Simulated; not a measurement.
# K3ErC2: from a guess to a relaxed structure, part 3 of 3

The task: take a trial cell of K3ErC2 to zero force and stress.

DFT PBE, scalar-relativistic, plane waves, PAW; 4f electrons in the core of a trivalent norm-conserving potential. Earlier steps stand in the parts before.

**4. Changing settings: occupations.method cold, occupations.width 0.01, ecutwfc left out**

File input.yaml:

```yaml
crystal:
  lattice:
    - [5.6881791918, -2.4e-09, 0.0]
    - [-2.8440895938, 4.9261076826, 0.0]
    - [0.0, 0.0, 4.9910997981]
  atoms:
    - { symbol: K, position: [0.5, 0.0, 0.5] }
    - { symbol: K, position: [0.5, 0.5, 0.5] }
    - { symbol: K, position: [0.0, 0.5, 0.5] }
    - { symbol: Er, position: [0.0, 0.0, 0.0] }
    - { symbol: C, position: [0.3333333333, 0.6666666667, 0.0] }
    - { symbol: C, position: [0.6666666667, 0.3333333333, 0.0] }
kpoints:
  mp_grid: { grid: [6, 6, 10] }
hamiltonian:
  xc: pbe
  pseudopotentials:
    kind: paw
    paw: { Er: "pseudopotentials/pbe/nc/lanthanide_3plus/Er.nc.paw" }
scf:
  occupations: { method: cold, width: 0.01 }
output:
  forces: true
  eigenvalues: true
  stress: true
```

On the command line:

```
dft run input.yaml --threads 1 --pin off --max-ram 2560MiB --backend cpu --events-out ev --progress --plain --runs-dir out
```

Log (excerpt; [...] marks lines left out):

```text
Warning: RAYON_NUM_THREADS=1 ignored (pool sized by the plan → 1); use --threads N
Er: read from a norm-conserving record beside PAW files; such a site has no one-centre terms, and under a hybrid no exact exchange with its core (scaled_semilocal), whatever hamiltonian.pseudopotentials.frozen_core_exchange says
[...]
Pseudopotentials: kind: paw
Pseudopotential: K, paw, valence charge 9, recommended cutoff 420 eV (normal), K.paw
[...]
  atom   3  K      0.00000000    -0.00000000     0.00000000
  atom   4  Er     0.00000000     0.00000000     0.00000000
  atom   5  C      0.00000000     0.00000000    -0.00000000
  atom   6  C     -0.00000000    -0.00000000     0.00000000
[...]
--- Stress (GPa, compression-positive) ---
       -0.027571      -0.000000      -0.000000
        0.000000      -0.027571       0.000000
       -0.000000       0.000000      -0.032483
  P = ⅓ Tr σ = -0.0292 GPa (-0.292 kbar)
--- Band table (eV; the first three rows and the last of 42) ---
[...]
```

Run time: 55 s. Hardware: 1 thread of Intel Xeon at 2.50GHz (Skylake/Cascade Lake), shared host; peak memory 0.65 GiB.

```csv
run,ending,energy change,pressure (GPa),gap (eV),force (eV/Å),cycles,time
step 3,converged,0,0.0,0.00,0.00,-,11 min
variant,converged,+0.3 meV/atom (σ→0),0.0,0.00,0.00,11,55 s
```

Changing the smearing and cutoff leaves the energy as it was (+0.3 meV/atom).

**5. Relaxing again on a mesh for the new cell**

File input.yaml:

```yaml
crystal:
  lattice:
    - [5.6881791918, -2.4e-09, 0.0]
    - [-2.8440895938, 4.9261076826, 0.0]
    - [0.0, 0.0, 4.9910997981]
  atoms:
    - { symbol: K, position: [0.5, 0.0, 0.5] }
    - { symbol: K, position: [0.5, 0.5, 0.5] }
    - { symbol: K, position: [0.0, 0.5, 0.5] }
    - { symbol: Er, position: [0.0, 0.0, 0.0] }
    - { symbol: C, position: [0.3333333333, 0.6666666667, 0.0] }
    - { symbol: C, position: [0.6666666667, 0.3333333333, 0.0] }
basis:
  ecutwfc: 770
kpoints:
  mp_grid: { grid: [12, 12, 8] }
hamiltonian:
  xc: pbe
  pseudopotentials:
    kind: paw
    paw: { Er: "pseudopotentials/pbe/nc/lanthanide_3plus/Er.nc.paw" }
scf:
  occupations: { method: gaussian, width: 0.1 }
output:
  forces: true
  stress: true
  eigenvalues: true
  write_density: true
  write_potential: true
  elf: true
  volumetric_format: npy
relax:
  adjacent_minimum: "off"
  f_tol: 0.01
  max_steps: 80
  cell: { stress_tol: 0.05 }
```

On the command line:

```
dft run input.yaml --threads 1 --pin off --max-ram 2560MiB --backend cpu --events-out ev --progress --plain --runs-dir out
```

Log (excerpt; [...] marks lines left out):

```text
Warning: RAYON_NUM_THREADS=1 ignored (pool sized by the plan → 1); use --threads N
Er: read from a norm-conserving record beside PAW files; such a site has no one-centre terms, and under a hybrid no exact exchange with its core (scaled_semilocal), whatever hamiltonian.pseudopotentials.frozen_core_exchange says
[...]
[... 2 set-up lines as earlier in the session ...]
[...]
    - [5.688179191813373, -2.4124349472727223e-9, 0.0]
    - [-2.8440895938174555, 4.926107682594636, 0.0]
    - [0.0, 0.0, 4.9910997981]
  atoms:
    - { symbol: K, position: [0.5000000000000001, 0.0, 0.5000000000000001] }
    - { symbol: K, position: [0.5, 0.5, 0.5000000000000001] }
    - { symbol: K, position: [-2.7755575615628914e-17, 0.5, 0.5000000000000001] }
    - { symbol: Er, position: [0.0, 0.0, 0.0] }
    - { symbol: C, position: [0.33333333333333326, 0.6666666666666666, 0.0] }
    - { symbol: C, position: [0.6666666666666667, 0.3333333333333333, 0.0] }
```

Run time: 3.9 min. Hardware: 1 thread of Intel Xeon at 2.50GHz (Skylake/Cascade Lake), shared host; peak memory 0.98 GiB.

The steps of the relaxation:

| step | E - E(step 1) (eV/cell) | largest force component (eV/Å) | pressure (GPa) | volume (Å³) |
| --- | --- | --- | --- | --- |
| 1 | 0.0000 | 0.0000 | 0.01 | 139.85 |
| 2 | 0.0000 | 0.0000 | 0.01 | 139.85 |

Step 1 is the start. Step 2 repeats the geometry before it on a plane-wave basis chosen anew for that cell, so its energy need not be comparable with the rows above.

|  | before | after | change |
| --- | --- | --- | --- |
| a (Å) | 5.688 | 5.688 | 0.0 % |
| b (Å) | 5.688 | 5.688 | 0.0 % |
| c (Å) | 4.991 | 4.991 | 0.0 % |
| volume (Å³/atom) | 23.31 | 23.31 | 0.0 % |
| shortest distance (Å) | 2.844 | 2.844 | 0.0 % |
| space group (0.01 Å) | P6/mmm | P6/mmm | same |

Forces and stress were held to the start's 24 operations: a distortion of lower symmetry was not tested.

Density in a lattice plane of the grid's cell (edges 5.69 and 5.69 Å, at 0.000 of the third edge), which holds Er and C.

Ten even steps from ' ' (0.07 e/Å³) to '@' (3.25 e/Å³):
```
##@@##--                                --%%@@##
@@**::                                ..--##@@@@
--..                                    ::==++++
              ....::::....              ........
            ..::------::..                      
          ..::--====--::..                      
          ::--======--..                        
        ..::--==--::..                          
        ..::::::::..                            
          ......                  ......        
                              ..::::::::..      
                            ..::--==--::..      
                          ..--======--::        
                        ..::--====--::..        
                        ..::------::..          
  ........              ....::::....            
--++++==::                                    ..
@@@@@@##--..                                ::**
####@@%%--                                --##@@
--++@@**::                              ::**@@++
```
Columns run along the first of these edges and rows up along the second, over one cell in 24 and 20 even steps from the bottom left corner. Atoms in the plane (fractional): Er at (0.00, 0.00), C at (0.33, 0.67), C at (0.67, 0.33).

ELF in the same plane.

Ten even steps from ' ' (0.01) to '@' (0.87):
```
==##@@##--  ..::::::::::::::::::::....--%%@@##==
@@@@##--....::====++++++++++==--::....++@@@@@@@@
%%++::....--++**##########**++==::....==##@@@@@@
::....::==**##%%%%%%%%%%%%##**==::....::==++++==
  ..::==**##%%%%**++##%%%%##**==::..    ........
..::--++##%%%%++::::**%%%%##==--::..............
::::==**%%%%**::  --##%%##++--::::::::------::::
::::==**%%%%**==++##%%##++--::::--==++++++==--::
..::==##%%%%%%%%%%%%##++::..::--++**######++==::
..::==**%%%%%%%%##**==::..::==**##%%%%%%%%**==::
..::==++######**++--::..::++##%%%%%%%%%%%%##==::
::::--==++++++==--::::--++##%%##++==**%%%%**==::
::::::------::::::::--++##%%##--  ::**%%%%**==::
................::--==##%%%%**::::++%%%%##++--::
  ........    ..::==**##%%%%##++**%%%%##**==::..
::==++++==::....::==**##%%%%%%%%%%%%##**==::....
%%@@@@@@##==....::==++**##########**++--....::++
@@@@@@@@@@++....::--==++++++++++====::....--##@@
====##@@%%--....::::::::::::::::::::..  --##@@##
  ::%%@@**..  ..::::..........::::..  ..**@@%%::
```
Columns run along the first of these edges and rows up along the second, over one cell in 24 and 20 even steps from the bottom left corner. Atoms in the plane (fractional): Er at (0.00, 0.00), C at (0.33, 0.67), C at (0.67, 0.33).

Both are smooth fields of the valence electrons: close to the nuclei they are not physical.

The highest ELF values outside the cores: 0.92 in the shell around C, 0.8 Å from C; 0.89 between the atoms, 2.4 Å from Er.

**6. Summary of results**

The summary covers parts 1 to 3. Changes of volume or cell count from the first structure of part 1.

| quantity | value |
| --- | --- |
| symmetry at the end (tolerance 0.05 Å) | space group P6/mmm (No. 191) |
| conventional cell | a = 5.688 Å, b = 5.688 Å, c = 4.991 Å, α = 90.00°, β = 90.00°, γ = 120.00° |
| volume | 23.31 Å³/atom |
| energy over the elements | +1.89 eV/atom |
| gap on the mesh | none (metal) |

What this shows: The space group P6/mmm (No. 191) is kept, and the volume per atom shrinks by 7.5 % from the first guess. With a positive formation energy it can't be a ground state. No finished test with a distortion of lower symmetry is shown, so the end may be a saddle point. The runs treat Er without spin-orbit coupling. The lanthanide's 4f electrons sit in the core of its potential, so it is trivalent by construction and shows no f bands or moments.

